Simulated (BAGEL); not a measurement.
# [C2H3BF2]+ (SMILES [CH2+][CH]B(F)F): UHF/6-31G(d) (density fitting with qzvpp-jkfit, spherical functions)

Aim: the vertical ionisation energy of [C2H3BF2]+ at UHF/6-31G* (density fitting with qzvpp-jkfit, spherical functions), from 2 runs. 

The calculation is run with BAGEL 1.2.2.

2 further runs of the same task are left out: 2 that didn't finish. Runs told in other sessions of the task aren't counted.

## (1) The molecule

[C2H3BF2]+ has 8 atoms, charge +1, and is taken as a doublet. SMILES: `[CH2+][CH]B(F)F`. Geometry: relaxed at GFN2-xTB. This is one conformer, not always the lowest.

Bond lengths: C1–C2 1.300 Å, C2–B3 1.637 Å, B3–F4 1.287 Å, B3–F5 1.281 Å, C1–H6 1.093 Å, C1–H7 1.098 Å, C2–H8 1.093 Å. Angles: C1–C2–B3 124.8°, C2–B3–F4 117.4°, C2–B3–F5 119.8°, F4–B3–F5 122.8°, C1–C2–H8 126.5°, B3–C2–H8 108.7°, C2–C1–H6 126.6°, C2–C1–H7 123.1°, H6–C1–H7 110.3°.

## (2) The energy at UHF/6-31G(d) (density fitting with qzvpp-jkfit, spherical functions)

Input file hf.json:

```json
{ "bagel" : [

{
  "title" : "molecule",
  "basis" : "6-31gs.json",
  "df_basis" : "qzvpp-jkfit",
  "angstrom" : true,
  "geometry" : [
    { "atom" : "C", "xyz" : [      -1.029290,       0.667480,       0.373960 ] },
    { "atom" : "C", "xyz" : [       0.090200,       0.023230,       0.525550 ] },
    { "atom" : "B", "xyz" : [       0.939640,      -0.672410,      -0.688060 ] },
    { "atom" : "F", "xyz" : [       0.356990,      -0.784320,      -1.830560 ] },
    { "atom" : "F", "xyz" : [       2.129560,      -1.094900,      -0.470780 ] },
    { "atom" : "H", "xyz" : [      -1.688900,       0.633030,      -0.496510 ] },
    { "atom" : "H", "xyz" : [      -1.423030,       1.367790,       1.121660 ] },
    { "atom" : "H", "xyz" : [       0.624830,      -0.139910,       1.464750 ] }
  ]
},

{ "title" : "uhf", "charge" : 1, "nopen" : 1 },

{ "title" : "print", "file" : "orbitals.molden", "orbitals" : true }

]}
```

The basis set 6-31G* is read from a file made from the Basis Set Exchange's data (not shown).

Launch:

```console
$ BAGEL_NUM_THREADS=1 BAGEL hf.json > hf.out
```

What it wrote:

```text
* using 1 threads per process

  ===============================================================
  ===============================================================

  *** Geometry ***

  { "atom" : "C", "xyz" : [     -1.945076,      1.261354,      0.706682 ] },
  { "atom" : "C", "xyz" : [      0.170453,      0.043898,      0.993146 ] },
  { "atom" : "B", "xyz" : [      1.775662,     -1.270671,     -1.300245 ] },
  { "atom" : "F", "xyz" : [      0.674613,     -1.482150,     -3.459257 ] },
  { "atom" : "F", "xyz" : [      4.024285,     -2.069061,     -0.889645 ] },
  { "atom" : "H", "xyz" : [     -3.191558,      1.196253,     -0.938268 ] },
  { "atom" : "H", "xyz" : [     -2.689137,      2.584748,      2.119630 ] },
  { "atom" : "H", "xyz" : [      1.180758,     -0.264392,      2.767976 ] },

  Number of auxiliary basis functions:      433

  Since a DF basis is specified, we compute 2- and 3-index integrals:
    o Being stored without compression. Storage requirement is 0.020 GB

  Number of basis functions:       76
  Number of electrons      :       38

    * METHOD: MOLECULE                             0.18

  *** Open-shell HF ***

  === Nuclear Repulsion ===
   151.4145939877

      * DIIS with orbital gradients will be used.

  === UHF iteration (6-31gs.json) ===
      0       -300.57310378          0.04404483           0.08
      1       -300.72991081          0.02640136           0.08
      2       -300.77443463          0.01576438           0.08
      3       -300.79800669          0.00228708           0.08
      4       -300.80211573          0.00145108           0.08
      5       -300.80460298          0.00093464           0.08
      6       -300.80600126          0.00042980           0.08
      7       -300.80624035          0.00022164           0.08
      8       -300.80633928          0.00010720           0.08
      9       -300.80635649          0.00006636           0.08
     10       -300.80636215          0.00003091           0.08
     11       -300.80636331          0.00001041           0.08
     12       -300.80636354          0.00000538           0.08
     13       -300.80636361          0.00000259           0.08
     14       -300.80636362          0.00000144           0.08
     15       -300.80636362          0.00000082           0.08
     16       -300.80636362          0.00000045           0.08
     17       -300.80636362          0.00000021           0.08
     18       -300.80636362          0.00000010           0.08
     19       -300.80636362          0.00000005           0.08
     20       -300.80636362          0.00000003           0.08
     21       -300.80636362          0.00000002           0.08
     22       -300.80636362          0.00000001           0.08
    * SCF iteration converged.

    * S^2 (UHF) is 0.7619

    * Permanent dipole moment:
           (    1.842086,    -1.406031,    -1.756700) a.u.

    * METHOD: UHF                                  2.01

    * METHOD: PRINT                                0.01

  ===============================================================
```

Run time: 2.3 s. Hardware: 1 thread of Arm Neoverse V1, shared host; peak memory 0.097 GiB.

## (3) Singlet [C2H3BF2]2+ at the same level

hf.json: that of step 2 with these lines changed.

```diff
@@ -19,3 +19,3 @@
 
-{ "title" : "uhf", "charge" : 1, "nopen" : 1 },
+{ "title" : "hf", "charge" : 2 },
```

The basis set 6-31G* is read from a file made from the Basis Set Exchange's data (not shown).

Launch:

```console
$ BAGEL_NUM_THREADS=1 BAGEL hf.json > hf.out
```

What it wrote:

```text
* using 1 threads per process

  ===============================================================
  ===============================================================

  *** Geometry ***

  { "atom" : "C", "xyz" : [     -1.945076,      1.261354,      0.706682 ] },
  { "atom" : "C", "xyz" : [      0.170453,      0.043898,      0.993146 ] },
  { "atom" : "B", "xyz" : [      1.775662,     -1.270671,     -1.300245 ] },
  { "atom" : "F", "xyz" : [      0.674613,     -1.482150,     -3.459257 ] },
  { "atom" : "F", "xyz" : [      4.024285,     -2.069061,     -0.889645 ] },
  { "atom" : "H", "xyz" : [     -3.191558,      1.196253,     -0.938268 ] },
  { "atom" : "H", "xyz" : [     -2.689137,      2.584748,      2.119630 ] },
  { "atom" : "H", "xyz" : [      1.180758,     -0.264392,      2.767976 ] },

  Number of auxiliary basis functions:      433

  Since a DF basis is specified, we compute 2- and 3-index integrals:
    o Being stored without compression. Storage requirement is 0.020 GB

  Number of basis functions:       76
  Number of electrons      :       38

    * METHOD: MOLECULE                             0.18

  *** RHF ***

  === Nuclear Repulsion ===
   151.4145939877

      * DIIS with orbital gradients will be used.

  === RHF iteration (6-31gs.json) ===
      0       -299.80864345          0.02590439           0.04
      1       -299.99964059          0.01718195           0.04
      2       -300.09864340          0.00300329           0.04
      3       -300.10801375          0.00150477           0.04
      4       -300.11166055          0.00096744           0.04
      5       -300.11396355          0.00057015           0.04
      6       -300.11479992          0.00030889           0.04
      7       -300.11500849          0.00014512           0.04
      8       -300.11504669          0.00005675           0.04
      9       -300.11505155          0.00002997           0.04
     10       -300.11505308          0.00001107           0.04
     11       -300.11505324          0.00000408           0.04
     12       -300.11505326          0.00000229           0.04
     13       -300.11505327          0.00000134           0.04
     14       -300.11505327          0.00000090           0.04
     15       -300.11505327          0.00000058           0.04
     16       -300.11505327          0.00000033           0.04
     17       -300.11505327          0.00000020           0.04
     18       -300.11505327          0.00000010           0.04
     19       -300.11505327          0.00000004           0.04
     20       -300.11505327          0.00000002           0.04
     21       -300.11505327          0.00000001           0.04
     22       -300.11505327          0.00000001           0.04
    * SCF iteration converged.

    * Permanent dipole moment:
           (    3.334855,    -2.507285,    -3.173465) a.u.

    * METHOD: HF                                   1.06

    * METHOD: PRINT                                0.01

  ===============================================================
```

Wall time 1.4 s (1 thread of Arm Neoverse V1, shared host); peak memory 0.096 GiB.

## (4) Results

Level: UHF/6-31G* (density fitting with qzvpp-jkfit, spherical functions).

| quantity | value |
| --- | --- |
| doublet [C2H3BF2]+: total energy | -300.80636 Eh |
| doublet [C2H3BF2]+: ⟨S²⟩ | 0.762 |
| singlet [C2H3BF2]2+: total energy | -300.11505 Eh |
| singlet [C2H3BF2]2+: HOMO energy | -28.18 eV |
| singlet [C2H3BF2]2+: LUMO energy | -17.52 eV |
| singlet [C2H3BF2]2+: HOMO–LUMO gap | 10.66 eV |
| vertical ionisation energy (to the singlet dication) | 18.812 eV |

In words: Removing an electron at fixed nuclei costs 18.81 eV (1815 kJ/mol).
